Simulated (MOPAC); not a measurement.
# PM7 (COSMO dmf) run of CH10GeSi3 (SMILES [CH2]1[SiH2][SiH2][SiH2][GeH2]1)

Aim: the energy change on altering one bond length of CH10GeSi3 at PM7 (COSMO dmf), from 2 runs. 

The calculation is run with MOPAC 23.2.5.

5 further runs of the same task are left out: 3 that didn't finish, 2 set aside as unsound or not needed.

## 1. The molecule

CH10GeSi3: 15 atoms, total charge 0, spin state singlet. As SMILES, `[CH2]1[SiH2][SiH2][SiH2][GeH2]1`. Geometry: a GFN2-xTB relaxation, a rough one for these elements and not checked as a minimum. This is one conformer, not always the lowest.

Bond lengths: C1–Si2 1.908 Å, Si2–Si3 2.332 Å, Si3–Si4 2.337 Å, C1–Ge5 1.994 Å, Si4–Ge5 2.355 Å, C1–H6 1.089 Å, C1–H7 1.092 Å, Si2–H8 1.470 Å, Si2–H9 1.471 Å, Si3–H10 1.472 Å, Si3–H11 1.470 Å, Si4–H12 1.466 Å, Si4–H13 1.467 Å, Ge5–H14 1.517 Å, Ge5–H15 1.520 Å. Some angles: C1–Si2–Si3 105.0°, Si2–C1–Ge5 113.3°, Si2–Si3–Si4 103.0°, Si3–Si4–Ge5 99.6°, C1–Ge5–Si4 106.3°, C1–Si2–H8 108.2°, C1–Si2–H9 108.1°, Si3–Si2–H8 116.7°, Si3–Si2–H9 112.3°, Si2–C1–H6 110.5°.

## 2. Energy and one-electron properties at PM7 (COSMO dmf)

mol.xyz

```xyz
15
CH10GeSi3 charge 0
C     -1.365550    -0.610930     0.729370
Si     0.141780    -1.738770     0.421340
Si     1.419830    -0.613300    -1.171660
Si     0.787450     1.616080    -0.871550
Ge    -0.908840     1.330550     0.737250
H     -1.864180    -0.886930     1.656850
H     -2.091780    -0.779820    -0.067960
H     -0.351550    -3.072930     0.049420
H      0.856330    -1.903270     1.696560
H      1.157990    -1.075610    -2.544280
H      2.864780    -0.822230    -1.000570
H      1.832250     2.501610    -0.348400
H      0.255580     2.301960    -2.053740
H     -0.511060     1.671250     2.160640
H     -2.223030     2.082340     0.606740
```

job.mop

```
PM7 EPS=37.2 VECTORS MULLIK 1SCF THREADS=1 AUX(PRECISION=6)
CH10GeSi3 charge 0

C    0.000000  1    0.000000  1    0.000000  1     0   0   0
Si   1.907603  1    0.000000  1    0.000000  1     1   0   0
Si   2.331897  1  104.952952  1    0.000000  1     2   1   0
Si   2.336687  1  102.968416  1   24.522535  1     3   2   1
Ge   1.994490  1  113.279724  1  321.504427  1     1   2   3
H    1.088589  1  110.463724  1  197.082179  1     1   2   3
H    1.091636  1  108.436996  1   81.132950  1     1   2   3
H    1.470266  1  108.192899  1  234.758618  1     2   1   3
H    1.470996  1  108.057145  1  120.047542  1     2   1   3
H    1.471862  1  112.828625  1  263.835765  1     3   2   1
H    1.469967  1  112.994090  1  146.445281  1     3   2   1
H    1.466102  1  115.418872  1  112.865738  1     4   3   2
H    1.466591  1  116.155642  1  236.820782  1     4   3   2
H    1.516689  1  106.405133  1  272.244102  1     5   1   2
H    1.519644  1  106.451250  1  164.769660  1     5   1   2
```

On the command line:

```
$ obabel mol.xyz -omopin -xk "PM7 EPS=37.2 VECTORS MULLIK 1SCF THREADS=1 AUX(PRECISION=6)" -O job.mop
$ mopac job.mop
```

job.out:

```text
MOPAC v23.2.5
PM7 CALCULATION RESULTS
[...]
           Empirical Formula: C H10 Si3 Ge  =    15 atoms
      MOLECULAR POINT GROUP   :   C1
[...]
     SCF FIELD WAS ACHIEVED
[...]
          FINAL HEAT OF FORMATION =          9.61440 KCAL/MOL =      40.22666 KJ/MOL
          VAN DER WAALS AREA      =        179.48 SQUARE ANGSTROMS
          DIELECTRIC ENERGY       =         -0.04089 EV
          COSMO AREA              =        179.48 SQUARE ANGSTROMS
          COSMO VOLUME            =        197.74 CUBIC ANGSTROMS
          IONIZATION POTENTIAL    =         10.106877 EV
          HOMO LUMO ENERGIES (EV) =        -10.107 -0.939
          NO. OF FILLED LEVELS    =         15
          MOLECULAR WEIGHT        =        178.9365         POINT GROUP:  C1
[...]
                             CARTESIAN COORDINATES
   1    C        0.000000000     0.000000000     0.000000000
   2   Si        1.907603000     0.000000000     0.000000000
   3   Si        2.509292578     2.252934369     0.000000000
   4   Si        0.643059276     3.294112083     0.945107595
   5   Ge       -0.788263246     1.433913281     1.140405243
   6    H       -0.380586249    -0.974899078     0.299586223
   7    H       -0.345242616     0.159630356    -1.023227659
   8    H        2.366645305    -0.805966649    -1.140780449
   9    H        2.363560855    -0.700277885     1.210595948
  10    H        2.797371779     2.767059060    -1.348726778
  11    H        3.746947714     2.516742781     0.747942422
  12    H        0.860597323     3.901176072     2.261772163
  13    H        0.008170268     4.340487518     0.137083116
[...]
              NET ATOMIC CHARGES AND DIPOLE CONTRIBUTIONS
  ATOM NO.   TYPE          CHARGE      No. of ELECS.   s-Pop       p-Pop       d-Pop
    1          C          -0.603672        4.6037     1.05888     3.54479
    2         Si           0.014416        3.9856     0.88750     2.95852     0.13956
    3         Si          -0.071600        4.0716     0.90549     3.07097     0.09515
    4         Si          -0.066991        4.0670     0.88994     3.07112     0.10593
    5         Ge          -0.206875        4.2069     1.01261     3.19427
    6          H           0.190539        0.8095     0.80946
    7          H           0.187594        0.8124     0.81241
    8          H           0.056308        0.9437     0.94369
    9          H           0.051544        0.9485     0.94846
   10          H           0.047913        0.9521     0.95209
   11          H           0.048625        0.9514     0.95137
   12          H           0.058773        0.9412     0.94123
[...]
 DIPOLE           X         Y         Z       TOTAL
 POINT-CHG.     0.419     0.533     0.288     0.737
 HYBRID        -1.102    -0.681    -0.152     1.304
 SUM           -0.683    -0.147     0.136     0.712
[...]
 * JOB ENDED NORMALLY *
[...]
```

Wall time 0.06 s (1 thread of Arm Neoverse N1, shared host).

Atomic charges (e):

```csv
atom,program's own,Mulliken
C1,-0.604,-0.933
Si2,+0.014,+0.423
Si3,-0.072,+0.155
Si4,-0.067,+0.219
Ge5,-0.207,-0.504
H6,+0.191,+0.215
H7,+0.188,+0.211
H8,+0.056,-0.015
H9,+0.052,-0.018
H10,+0.048,-0.043
H11,+0.049,-0.041
H12,+0.059,-0.012
H13,+0.061,-0.009
H14,+0.117,+0.173
H15,+0.115,+0.179
```

## 3. The distorted shape at the same level

mol.xyz

```xyz
15
job CH10GeSi3
C     -1.722585    -0.528735     0.092188
Si    -0.215255    -1.656575    -0.215842
Si     1.062795    -0.531105    -1.808842
Si     0.430415     1.698275    -1.508732
Ge    -1.265875     1.412745     0.100068
H     -2.221215    -0.804735     1.019668
H     -2.448815    -0.697625    -0.705142
H     -0.708585    -2.990735    -0.587762
H      0.856330    -1.903270     1.696560
H      0.800955    -0.993415    -3.181462
H      2.507745    -0.740035    -1.637752
H      1.475215     2.583805    -0.985582
H     -0.101455     2.384155    -2.690922
H     -0.868095     1.753445     1.523458
H     -2.580065     2.164535    -0.030442
```

mol.mop

```
PM7 MULLIK VECTORS EPS=37.2 1SCF THREADS=1 AUX(PRECISION=6)
job CH10GeSi3

C    0.000000  1    0.000000  1    0.000000  1     0   0   0
Si   1.907603  1    0.000000  1    0.000000  1     1   0   0
Si   2.331897  1  104.952952  1    0.000000  1     2   1   0
Si   2.336687  1  102.968416  1   24.522535  1     3   2   1
Ge   1.994490  1  113.279724  1  321.504427  1     1   2   3
H    1.088589  1  110.463724  1  197.082179  1     1   2   3
H    1.091636  1  108.436996  1   81.132950  1     1   2   3
H    1.470266  1  108.192899  1  234.758618  1     2   1   3
H    2.206000  1  108.057145  1  120.047549  1     2   1   3
H    1.471862  1  112.828625  1  263.835765  1     3   2   1
H    1.469967  1  112.994090  1  146.445281  1     3   2   1
H    1.466102  1  115.418872  1  112.865738  1     4   3   2
H    1.466591  1  116.155642  1  236.820782  1     4   3   2
H    1.516689  1  106.405133  1  272.244102  1     5   1   2
H    1.519644  1  106.451250  1  164.769660  1     5   1   2
```

On the command line:

```
$ obabel mol.xyz -omopin -xk "PM7 MULLIK VECTORS EPS=37.2 1SCF THREADS=1 AUX(PRECISION=6)" -O mol.mop
$ mopac mol.mop
```

mol.out, shortened:

```text
MOPAC v23.2.5
PM7 CALCULATION RESULTS
[...]
           Empirical Formula: C H10 Si3 Ge  =    15 atoms
      MOLECULAR POINT GROUP   :   C1
[...]
     SCF FIELD WAS ACHIEVED
[...]
          FINAL HEAT OF FORMATION =         68.83067 KCAL/MOL =     287.98750 KJ/MOL
          VAN DER WAALS AREA      =        182.22 SQUARE ANGSTROMS
          DIELECTRIC ENERGY       =         -0.10368 EV
          COSMO AREA              =        182.22 SQUARE ANGSTROMS
          COSMO VOLUME            =        200.38 CUBIC ANGSTROMS
          IONIZATION POTENTIAL    =          9.710235 EV
          HOMO LUMO ENERGIES (EV) =         -9.710 -0.885
          NO. OF FILLED LEVELS    =         15
          MOLECULAR WEIGHT        =        178.9365         POINT GROUP:  C1
[...]
                             CARTESIAN COORDINATES
   1    C        0.000000000     0.000000000     0.000000000
   2   Si        1.907603000     0.000000000     0.000000000
   3   Si        2.509292578     2.252934369     0.000000000
   4   Si        0.643059276     3.294112083     0.945107595
[...]
              NET ATOMIC CHARGES AND DIPOLE CONTRIBUTIONS
  ATOM NO.   TYPE          CHARGE      No. of ELECS.   s-Pop       p-Pop       d-Pop
    1          C          -0.609581        4.6096     1.05648     3.55310
    2         Si          -0.040147        4.0401     0.89217     3.01962     0.12836
    3         Si          -0.090446        4.0904     0.90575     3.08983     0.09487
    4         Si          -0.073674        4.0737     0.88908     3.07834     0.10625
    5         Ge          -0.220356        4.2204     1.01178     3.20857
    6          H           0.186723        0.8133     0.81328
    7          H           0.184267        0.8157     0.81573
    8          H           0.031860        0.9681     0.96814
    9          H           0.204302        0.7957     0.79570
   10          H           0.039904        0.9601     0.96010
   11          H           0.041793        0.9582     0.95821
   12          H           0.057113        0.9429     0.94289
[...]
 DIPOLE           X         Y         Z       TOTAL
 POINT-CHG.     1.217    -0.879     1.791     2.337
 HYBRID        -1.276    -0.393    -0.360     1.382
 SUM           -0.059    -1.272     1.430     1.915
[...]
 * JOB ENDED NORMALLY *
[...]
```

Run time: 0.06 s. Hardware: 1 thread of Arm Neoverse N1, shared host.

Atomic charges (e):

```csv
atom,program's own,Mulliken
C1,-0.610,-0.939
Si2,-0.040,+0.355
Si3,-0.090,+0.128
Si4,-0.074,+0.211
Ge5,-0.220,-0.521
H6,+0.187,+0.211
H7,+0.184,+0.206
H8,+0.032,-0.048
H9,+0.204,+0.180
H10,+0.040,-0.055
H11,+0.042,-0.050
H12,+0.057,-0.015
H13,+0.060,-0.010
H14,+0.116,+0.171
H15,+0.112,+0.175
```

## 4. Outcome

At PM7 (COSMO dmf):

| quantity | value |
| --- | --- |
| first shape: dipole moment | 0.71 D |
| first shape: HOMO energy | -10.11 eV |
| first shape: LUMO energy | -0.94 eV |
| first shape: HOMO–LUMO gap | 9.17 eV |
| first shape: heat of formation | 9.6 kcal/mol |
| distorted shape: dipole moment | 1.91 D |
| distorted shape: HOMO energy | -9.71 eV |
| distorted shape: LUMO energy | -0.89 eV |
| distorted shape: HOMO–LUMO gap | 8.83 eV |
| distorted shape: heat of formation | 68.8 kcal/mol |
| energy change with the Si2–H9 bond stretched from 1.471 to 2.206 Å | 2.568 eV |

What this shows: One bond (distorted shape) is far stretched, which a spin-restricted single reference describes badly. With the Si2–H9 bond stretched from 1.471 to 2.206 Å the energy rises by 2.57 eV (59 kcal/mol). The first shape isn't relaxed at this level, so the change isn't measured from a minimum. A restricted reference can't describe the breaking bond well at this length. Mulliken charges (distorted shape) run from -0.94 on C1 to +0.36 on Si2.
